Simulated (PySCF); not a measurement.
# C₂H₈FNSi: core binding energies at several levels of theory, part 2 of 3

PySCF 2.14.0. Atoms count from 0. Earlier steps stand in the parts before.

### Step 6. X-ray photoelectron lines: PBE, X2C

Job settings and geometry (Å):

```
{"job": {"kind": "xps", "xc": "PBE"}, "charge": 0, "multiplicity": 1}
C     -0.828990    -1.308699    -0.345226
N     -0.060777    -0.135089    -0.005572
C     -0.839078     1.072680     0.124064
Si     1.649948    -0.119149    -0.081544
F      2.248338     0.145014    -1.577577
H     -1.610241    -1.503638     0.412587
H     -1.334736    -1.211810    -1.325264
H     -0.181356    -2.197134    -0.390646
H     -1.335647     1.359018    -0.823356
H     -1.629177     0.953292     0.888297
H     -0.201746     1.914127     0.434424
H      2.151222    -1.458660     0.323383
H      2.147812     1.001039     0.759333
```

With the program's defaults for keys left out, this is: delta-SCF UKS PBE, pcX-2 on the ionised atom, pcseg-1 elsewhere, spin-free X2C.

Output:

```text
ground state, core basis on atom 0 (C), 145 functions
  cycle   1  E = -525.32824993  |g| = 6.07e-01
  cycle   2  E = -525.11237185  |g| = 1.23e+00
  cycle   3  E = -525.40431436  |g| = 1.03e-01
  cycle   4  E = -525.40635598  |g| = 4.60e-02
  cycle   5  E = -525.40679403  |g| = 9.78e-03
  cycle   6  E = -525.40681224  |g| = 5.75e-03
  cycle   7  E = -525.40681988  |g| = 7.92e-04
  cycle   8  E = -525.40682090  |g| = 1.47e-04
  E(ground) = -525.40664346 Eh
hole in C 1s of atom 0
  cycle   1  E = -514.16811368  |g| = 1.52e+00
  cycle   2  E = -512.97883981  |g| = 2.15e+00
  cycle   3  E = -514.65463524  |g| = 3.74e-01
  cycle   4  E = -514.69371075  |g| = 2.42e-01
  cycle   5  E = -514.71396232  |g| = 8.89e-02
  cycle   6  E = -514.71688273  |g| = 2.02e-02
  cycle   7  E = -514.71705369  |g| = 5.61e-03
  cycle   8  E = -514.71706487  |g| = 1.98e-03
  cycle   9  E = -514.71706659  |g| = 8.08e-04
  cycle  10  E = -514.71706710  |g| = 1.98e-04
  E(ion) = -514.71687002 Eh   <S^2> = 0.7609   hole on atom = 1.000   binding energy = 290.884 eV
ground state, core basis on atom 1 (N), 145 functions
  cycle   1  E = -525.42026453  |g| = 9.19e-02
  cycle   2  E = -525.41984961  |g| = 5.10e-02
  cycle   3  E = -525.41945077  |g| = 6.77e-02
  cycle   4  E = -525.42038992  |g| = 5.32e-03
  cycle   5  E = -525.42039516  |g| = 1.13e-03
  cycle   6  E = -525.42039451  |g| = 2.39e-04
  E(ground) = -525.42023330 Eh
hole in N 1s of atom 1
  cycle   1  E = -509.86520283  |g| = 1.90e+00
  cycle   2  E = -508.60903017  |g| = 2.49e+00
  cycle   3  E = -510.49283374  |g| = 4.74e-01
  cycle   4  E = -510.53619051  |g| = 3.40e-01
  cycle   5  E = -510.57167844  |g| = 1.05e-01
  cycle   6  E = -510.57564031  |g| = 6.34e-03
  cycle   7  E = -510.57565504  |g| = 2.98e-03
  cycle   8  E = -510.57565925  |g| = 6.99e-04
  cycle   9  E = -510.57565953  |g| = 1.91e-04
  E(ion) = -510.57558275 Eh   <S^2> = 0.7588   hole on atom = 1.000   binding energy = 403.944 eV
ground state, core basis on atom 3 (Si), 156 functions
  cycle   1  E = -525.48464146  |g| = 2.72e-01
  cycle   2  E = -525.48415865  |g| = 8.08e-02
  cycle   3  E = -525.48280337  |g| = 1.07e-01
  cycle   4  E = -525.48513434  |g| = 2.53e-02
  cycle   5  E = -525.48526268  |g| = 4.01e-03
  cycle   6  E = -525.48526542  |g| = 1.11e-03
  cycle   7  E = -525.48526553  |g| = 1.45e-04
  E(ground) = -525.48542139 Eh
hole in Si 1s of atom 3
  cycle   1  E = -456.63408323  |g| = 4.42e+00
  cycle   2  E = -456.18012526  |g| = 2.50e+00
  cycle   3  E = -456.99057107  |g| = 1.15e+00
  cycle   4  E = -457.55794717  |g| = 5.74e-01
  cycle   5  E = -457.67527518  |g| = 2.61e-01
  cycle   6  E = -457.70310866  |g| = 1.12e-01
  cycle   7  E = -457.70726641  |g| = 3.20e-02
  cycle   8  E = -457.70762269  |g| = 8.86e-03
  cycle   9  E = -457.70765792  |g| = 1.81e-03
  cycle  10  E = -457.70765975  |g| = 3.90e-04
  E(ion) = -457.70779622 Eh   <S^2> = 0.7514   hole on atom = 1.000   binding energy = 1844.323 eV
hole in Si 2p of atom 3
  cycle   1  E = -521.22414665  |g| = 1.23e+00
  cycle   2  E = -520.78421740  |g| = 1.40e+00
  cycle   3  E = -521.40110445  |g| = 5.29e-01
  cycle   4  E = -521.52490578  |g| = 2.11e-01
  cycle   5  E = -521.54140029  |g| = 9.22e-02
  cycle   6  E = -521.54404182  |g| = 4.80e-02
  cycle   7  E = -521.54494399  |g| = 6.87e-03
  cycle   8  E = -521.54496233  |g| = 2.37e-03
  cycle   9  E = -521.54496550  |g| = 5.46e-04
  cycle  10  E = -521.54496556  |g| = 8.07e-05
  E(ion) = -521.54511668 Eh   <S^2> = 0.7519   hole on atom = 1.002   binding energy = 107.221 eV
  2p3/2 = 106.974 eV   2p1/2 = 107.600 eV
ground state, core basis on atom 4 (F), 145 functions
  cycle   1  E = -525.45765228  |g| = 1.40e-01
  cycle   2  E = -525.45691231  |g| = 8.16e-02
  cycle   3  E = -525.45647846  |g| = 9.83e-02
  cycle   4  E = -525.45799660  |g| = 1.01e-02
  cycle   5  E = -525.45802355  |g| = 2.54e-03
  cycle   6  E = -525.45802502  |g| = 4.16e-04
  E(ground) = -525.45803910 Eh
hole in F 1s of atom 4
  cycle   1  E = -499.16660800  |g| = 2.62e+00
  cycle   2  E = -498.61847527  |g| = 2.46e+00
  cycle   3  E = -499.83895822  |g| = 7.31e-01
  cycle   4  E = -499.80046272  |g| = 7.49e-01
  cycle   5  E = -500.07515852  |g| = 9.12e-02
  cycle   6  E = -500.07912358  |g| = 2.83e-02
  cycle   7  E = -500.07954521  |g| = 7.64e-03
  cycle   8  E = -500.07958045  |g| = 2.08e-03
  cycle   9  E = -500.07958139  |g| = 3.32e-04
  E(ion) = -500.07969842 Eh   <S^2> = 0.7543   hole on atom = 1.000   binding energy = 690.580 eV
```

It took 35 s on 1 thread of Arm Neoverse N1, shared host; peak memory 0.54 GiB.

The holes in one table. −ε is the ground-state orbital energy:

```
       hole  stands for                  environment  ΔSCF (eV; 2p as the shell's mean)  −ε (eV)   ⟨S²⟩
  C1s on C0      C0, C2    methyl carbon bonded to N                             290.88    269.9  0.761
  N1s on N1          N1   nitrogen bonded to 2 C, Si                             403.94    380.9  0.759
Si1s on Si3         Si3  silicon bonded to F, N, 2 H                            1844.32   1784.2  0.751
Si2p on Si3         Si3  silicon bonded to F, N, 2 H                             107.18     94.7  0.752
  F1s on F4          F4        fluorine bonded to Si                             690.58    659.8  0.754
```

Each hole run stands for the others of its class of like atoms.

With the spin-orbit splitting: Si3 2p3/2 106.97, 2p1/2 107.60 eV. The table gives each 2p level as the mean over the whole 2p shell (two parts 2p3/2, one part 2p1/2), which differs a little from the single hole in the log.

### Step 7. Core holes by ΔSCF: HF, X2C

Same as in step 6 but for these lines:

```diff
@@ -1,2 +1,2 @@
-{"job": {"kind": "xps", "xc": "PBE"}, "charge": 0, "multiplicity": 1}
+{"job": {"kind": "xps", "xc": "HF"}, "charge": 0, "multiplicity": 1}
 C     -0.828990    -1.308699    -0.345226
```

With the program's defaults for keys left out, this is: delta-SCF UKS HF, pcX-2 on the ionised atom, pcseg-1 elsewhere, spin-free X2C.

Output:

```text
ground state, core basis on atom 0 (C), 145 functions
  cycle   1  E = -523.83310164  |g| = 5.33e-01
  cycle   2  E = -523.89600885  |g| = 2.89e-01
  cycle   3  E = -523.91021713  |g| = 6.07e-02
  cycle   4  E = -523.91127644  |g| = 1.16e-02
  cycle   5  E = -523.91131516  |g| = 2.55e-03
  cycle   6  E = -523.91131797  |g| = 9.44e-04
  cycle   7  E = -523.91131839  |g| = 3.03e-04
  E(ground) = -523.91131839 Eh
hole in C 1s of atom 0
  cycle   1  E = -512.64460561  |g| = 1.49e+00
  cycle   2  E = -512.99965542  |g| = 7.55e-01
  cycle   3  E = -513.18468788  |g| = 1.08e-01
  cycle   4  E = -513.18952334  |g| = 2.45e-02
  cycle   5  E = -513.19010739  |g| = 1.63e-02
  cycle   6  E = -513.19055032  |g| = 9.43e-03
  cycle   7  E = -513.19077851  |g| = 3.06e-03
  cycle   8  E = -513.19079911  |g| = 9.48e-04
  cycle   9  E = -513.19080031  |g| = 3.28e-04
  E(ion) = -513.19080031 Eh   <S^2> = 0.7892   hole on atom = 1.000   binding energy = 291.720 eV
ground state, core basis on atom 1 (N), 145 functions
  cycle   1  E = -523.92924029  |g| = 3.48e-02
  cycle   2  E = -523.92938813  |g| = 7.17e-03
  cycle   3  E = -523.92939788  |g| = 3.97e-03
  cycle   4  E = -523.92940111  |g| = 5.03e-04
  cycle   5  E = -523.92940123  |g| = 1.90e-04
  E(ground) = -523.92940123 Eh
hole in N 1s of atom 1
  cycle   1  E = -508.37031000  |g| = 1.86e+00
  cycle   2  E = -508.75960220  |g| = 1.07e+00
  cycle   3  E = -509.07150682  |g| = 1.21e-01
  cycle   4  E = -509.07668398  |g| = 2.43e-02
  cycle   5  E = -509.07714510  |g| = 1.45e-02
  cycle   6  E = -509.07737290  |g| = 7.11e-03
  cycle   7  E = -509.07745220  |g| = 2.23e-03
  cycle   8  E = -509.07745905  |g| = 7.07e-04
  cycle   9  E = -509.07745973  |g| = 2.62e-04
  E(ion) = -509.07745973 Eh   <S^2> = 0.7764   hole on atom = 1.000   binding energy = 404.142 eV
ground state, core basis on atom 3 (Si), 156 functions
  cycle   1  E = -523.99414522  |g| = 8.02e-02
  cycle   2  E = -523.99457094  |g| = 1.67e-02
  cycle   3  E = -523.99461067  |g| = 8.06e-03
  cycle   4  E = -523.99462473  |g| = 1.11e-03
  cycle   5  E = -523.99462514  |g| = 2.98e-04
  E(ground) = -523.99462514 Eh
hole in Si 1s of atom 3
  cycle   1  E = -455.01482111  |g| = 4.32e+00
  cycle   2  E = -455.94375279  |g| = 1.00e+00
  cycle   3  E = -456.03965427  |g| = 1.25e-01
  cycle   4  E = -456.04388881  |g| = 5.16e-02
  cycle   5  E = -456.04487575  |g| = 7.28e-03
  cycle   6  E = -456.04492104  |g| = 3.06e-03
  cycle   7  E = -456.04493500  |g| = 1.50e-03
  cycle   8  E = -456.04494018  |g| = 6.90e-04
  cycle   9  E = -456.04494134  |g| = 3.45e-04
  E(ion) = -456.04494134 Eh   <S^2> = 0.7540   hole on atom = 1.000   binding energy = 1849.005 eV
hole in Si 2p of atom 3
  cycle   1  E = -519.73212199  |g| = 1.21e+00
  cycle   2  E = -520.00515141  |g| = 4.00e-01
  cycle   3  E = -520.03503579  |g| = 5.80e-02
  cycle   4  E = -520.03614606  |g| = 2.40e-02
  cycle   5  E = -520.03641300  |g| = 6.17e-03
  cycle   6  E = -520.03645812  |g| = 3.20e-03
  cycle   7  E = -520.03647562  |g| = 1.45e-03
  cycle   8  E = -520.03647987  |g| = 5.56e-04
  cycle   9  E = -520.03648045  |g| = 2.60e-04
  E(ion) = -520.03648045 Eh   <S^2> = 0.7564   hole on atom = 1.002   binding energy = 107.707 eV
  2p3/2 = 107.498 eV   2p1/2 = 108.092 eV
ground state, core basis on atom 4 (F), 145 functions
  cycle   1  E = -523.96824951  |g| = 3.99e-02
  cycle   2  E = -523.96836910  |g| = 9.51e-03
  cycle   3  E = -523.96838090  |g| = 4.89e-03
  cycle   4  E = -523.96838444  |g| = 6.45e-04
  cycle   5  E = -523.96838467  |g| = 2.05e-04
  E(ground) = -523.96838467 Eh
hole in F 1s of atom 4
  cycle   1  E = -497.68082131  |g| = 2.56e+00
  cycle   2  E = -498.35543526  |g| = 1.16e+00
  cycle   3  E = -498.57109895  |g| = 7.84e-02
  cycle   4  E = -498.57264442  |g| = 2.10e-02
  cycle   5  E = -498.57284977  |g| = 1.13e-02
  cycle   6  E = -498.57293116  |g| = 3.25e-03
  cycle   7  E = -498.57294059  |g| = 7.77e-04
  cycle   8  E = -498.57294178  |g| = 4.73e-04
  E(ion) = -498.57294178 Eh   <S^2> = 0.7610   hole on atom = 1.000   binding energy = 691.045 eV
```

It took 34 s on 1 thread of Arm Neoverse N1, shared host; peak memory 0.58 GiB.

Binding energies by hole, beside the orbital energy of the ground state; the difference holds orbital relaxation and, for a density functional, its self-interaction error:

```
       hole  stands for                  environment  ΔSCF (eV; 2p as the shell's mean)  −ε (eV)   ⟨S²⟩
  C1s on C0      C0, C2    methyl carbon bonded to N                             291.72    306.6  0.789
  N1s on N1          N1   nitrogen bonded to 2 C, Si                             404.14    423.4  0.776
Si1s on Si3         Si3  silicon bonded to F, N, 2 H                            1849.01   1877.0  0.754
Si2p on Si3         Si3  silicon bonded to F, N, 2 H                             107.70    116.0  0.756
  F1s on F4          F4        fluorine bonded to Si                             691.05    715.3  0.761
```

Each hole run stands for the others of its class of like atoms.

With the spin-orbit splitting: Si3 2p3/2 107.50, 2p1/2 108.09 eV. The table gives each 2p level as the mean over the whole 2p shell (two parts 2p3/2, one part 2p1/2), which differs a little from the single hole in the log.

### Step 8. X-ray photoelectron lines: SCAN, X2C

Same as in step 7 but for these lines:

```diff
@@ -1,2 +1,2 @@
-{"job": {"kind": "xps", "xc": "HF"}, "charge": 0, "multiplicity": 1}
+{"job": {"kind": "xps", "basis": "pcX-1"}, "charge": 0, "multiplicity": 1}
 C     -0.828990    -1.308699    -0.345226
```

Method: delta-SCF UKS SCAN, pcX-1 on the ionised atom, pcseg-1 elsewhere, spin-free X2C.

Output:

```text
ground state, core basis on atom 0 (C), 124 functions
  cycle   1  E = -525.65035716  |g| = 6.00e-01
  cycle   2  E = -525.51281441  |g| = 1.06e+00
  cycle   3  E = -525.72064975  |g| = 8.50e-02
  cycle   4  E = -525.72182739  |g| = 4.15e-02
  cycle   5  E = -525.72218896  |g| = 1.38e-02
  cycle   6  E = -525.72222908  |g| = 5.47e-03
  cycle   7  E = -525.72223402  |g| = 7.04e-04
  cycle   8  E = -525.72223433  |g| = 1.94e-04
  E(ground) = -525.75701332 Eh
hole in C 1s of atom 0
  cycle   1  E = -514.44896260  |g| = 1.50e+00
  cycle   2  E = -513.75275245  |g| = 1.82e+00
  cycle   3  E = -514.95428055  |g| = 3.35e-01
  cycle   4  E = -514.99542788  |g| = 1.04e-01
  cycle   5  E = -514.99851675  |g| = 6.35e-02
  cycle   6  E = -514.99990770  |g| = 1.59e-02
  cycle   7  E = -515.00002074  |g| = 4.95e-03
  cycle   8  E = -515.00003872  |g| = 2.42e-03
  cycle   9  E = -515.00004486  |g| = 1.21e-03
  cycle  10  E = -515.00004516  |g| = 7.71e-04
  cycle  11  E = -515.00004642  |g| = 1.25e-04
  E(ion) = -515.03383416 Eh   <S^2> = 0.7703   hole on atom = 1.000   binding energy = 291.793 eV
ground state, core basis on atom 1 (N), 124 functions
  cycle   1  E = -525.72301591  |g| = 5.34e-02
  cycle   2  E = -525.72235471  |g| = 7.62e-02
  cycle   3  E = -525.72355285  |g| = 1.04e-02
  cycle   4  E = -525.72357010  |g| = 5.65e-03
  cycle   5  E = -525.72357826  |g| = 9.03e-04
  cycle   6  E = -525.72357912  |g| = 2.74e-04
  E(ground) = -525.75666448 Eh
hole in N 1s of atom 1
  cycle   1  E = -510.14057847  |g| = 1.87e+00
  cycle   2  E = -509.31886857  |g| = 2.18e+00
  cycle   3  E = -510.77739550  |g| = 4.56e-01
  cycle   4  E = -510.82998220  |g| = 2.43e-01
  cycle   5  E = -510.84713172  |g| = 8.33e-02
  cycle   6  E = -510.84949176  |g| = 7.46e-03
  cycle   7  E = -510.84951212  |g| = 3.67e-03
  cycle   8  E = -510.84952046  |g| = 1.04e-03
  cycle   9  E = -510.84952011  |g| = 2.35e-04
  E(ion) = -510.88214256 Eh   <S^2> = 0.7648   hole on atom = 1.000   binding energy = 404.756 eV
ground state, core basis on atom 3 (Si), 136 functions
  cycle   1  E = -525.82178683  |g| = 1.89e-01
  cycle   2  E = -525.82099147  |g| = 8.70e-02
  cycle   3  E = -525.82081856  |g| = 8.77e-02
  cycle   4  E = -525.82237491  |g| = 8.89e-03
  cycle   5  E = -525.82238271  |g| = 3.18e-03
  cycle   6  E = -525.82238358  |g| = 4.17e-04
  E(ground) = -525.81557155 Eh
hole in Si 1s of atom 3
  cycle   1  E = -456.86122962  |g| = 4.35e+00
  cycle   2  E = -456.86592720  |g| = 2.16e+00
  cycle   3  E = -457.45395641  |g| = 9.19e-01
  cycle   4  E = -457.82149966  |g| = 4.20e-01
  cycle   5  E = -457.89148598  |g| = 1.59e-01
  cycle   6  E = -457.90157059  |g| = 7.68e-02
  cycle   7  E = -457.90342491  |g| = 2.42e-02
  cycle   8  E = -457.90363513  |g| = 5.45e-03
  cycle   9  E = -457.90364803  |g| = 1.80e-03
  cycle  10  E = -457.90364903  |g| = 3.65e-04
  E(ion) = -457.90617200 Eh   <S^2> = 0.7522   hole on atom = 1.000   binding energy = 1847.909 eV
hole in Si 2p of atom 3
  cycle   1  E = -521.52090985  |g| = 1.23e+00
  cycle   2  E = -521.34716052  |g| = 1.13e+00
  cycle   3  E = -521.74169667  |g| = 4.18e-01
  cycle   4  E = -521.82133171  |g| = 1.50e-01
  cycle   5  E = -521.83020767  |g| = 6.08e-02
  cycle   6  E = -521.83138979  |g| = 3.22e-02
  cycle   7  E = -521.83177470  |g| = 5.02e-03
  cycle   8  E = -521.83178267  |g| = 2.14e-03
  cycle   9  E = -521.83178466  |g| = 3.98e-04
  E(ion) = -521.83724545 Eh   <S^2> = 0.7516   hole on atom = 1.003   binding energy = 108.256 eV
  2p3/2 = 108.012 eV   2p1/2 = 108.635 eV
ground state, core basis on atom 4 (F), 124 functions
  cycle   1  E = -525.71960077  |g| = 4.48e-02
  cycle   2  E = -525.71966386  |g| = 2.60e-02
  cycle   3  E = -525.71981057  |g| = 1.45e-02
  cycle   4  E = -525.71985521  |g| = 4.59e-03
  cycle   5  E = -525.71986209  |g| = 9.13e-04
  cycle   6  E = -525.71985861  |g| = 3.58e-04
  E(ground) = -525.75821289 Eh
hole in F 1s of atom 4
  cycle   1  E = -499.40463494  |g| = 2.57e+00
  cycle   2  E = -499.17430412  |g| = 2.16e+00
  cycle   3  E = -500.13267451  |g| = 5.79e-01
  cycle   4  E = -500.13580278  |g| = 5.42e-01
  cycle   5  E = -500.28196363  |g| = 5.93e-02
  cycle   6  E = -500.28372245  |g| = 1.37e-02
  cycle   7  E = -500.28381516  |g| = 4.36e-03
  cycle   8  E = -500.28382414  |g| = 1.65e-03
  cycle   9  E = -500.28382569  |g| = 3.82e-04
  E(ion) = -500.32795696 Eh   <S^2> = 0.7565   hole on atom = 1.000   binding energy = 691.993 eV
```

Run time: 45 s. Hardware: 1 thread of Arm Neoverse N1, shared host; peak memory 0.49 GiB.

The holes in one table. −ε is the ground-state orbital energy:

```
       hole  stands for                  environment  ΔSCF (eV; 2p as the shell's mean)  −ε (eV)   ⟨S²⟩
  C1s on C0      C0, C2    methyl carbon bonded to N                             291.79    274.4  0.770
  N1s on N1          N1   nitrogen bonded to 2 C, Si                             404.76    385.9  0.765
Si1s on Si3         Si3  silicon bonded to F, N, 2 H                            1847.91   1794.3  0.752
Si2p on Si3         Si3  silicon bonded to F, N, 2 H                             108.22     97.1  0.752
  F1s on F4          F4        fluorine bonded to Si                             691.99    665.5  0.757
```

Each hole run stands for the others of its class of like atoms.

With the spin-orbit splitting: Si3 2p3/2 108.01, 2p1/2 108.63 eV. The table gives each 2p level as the mean over the whole 2p shell (two parts 2p3/2, one part 2p1/2), which differs a little from the single hole in the log.

[end of part 2 of 3]
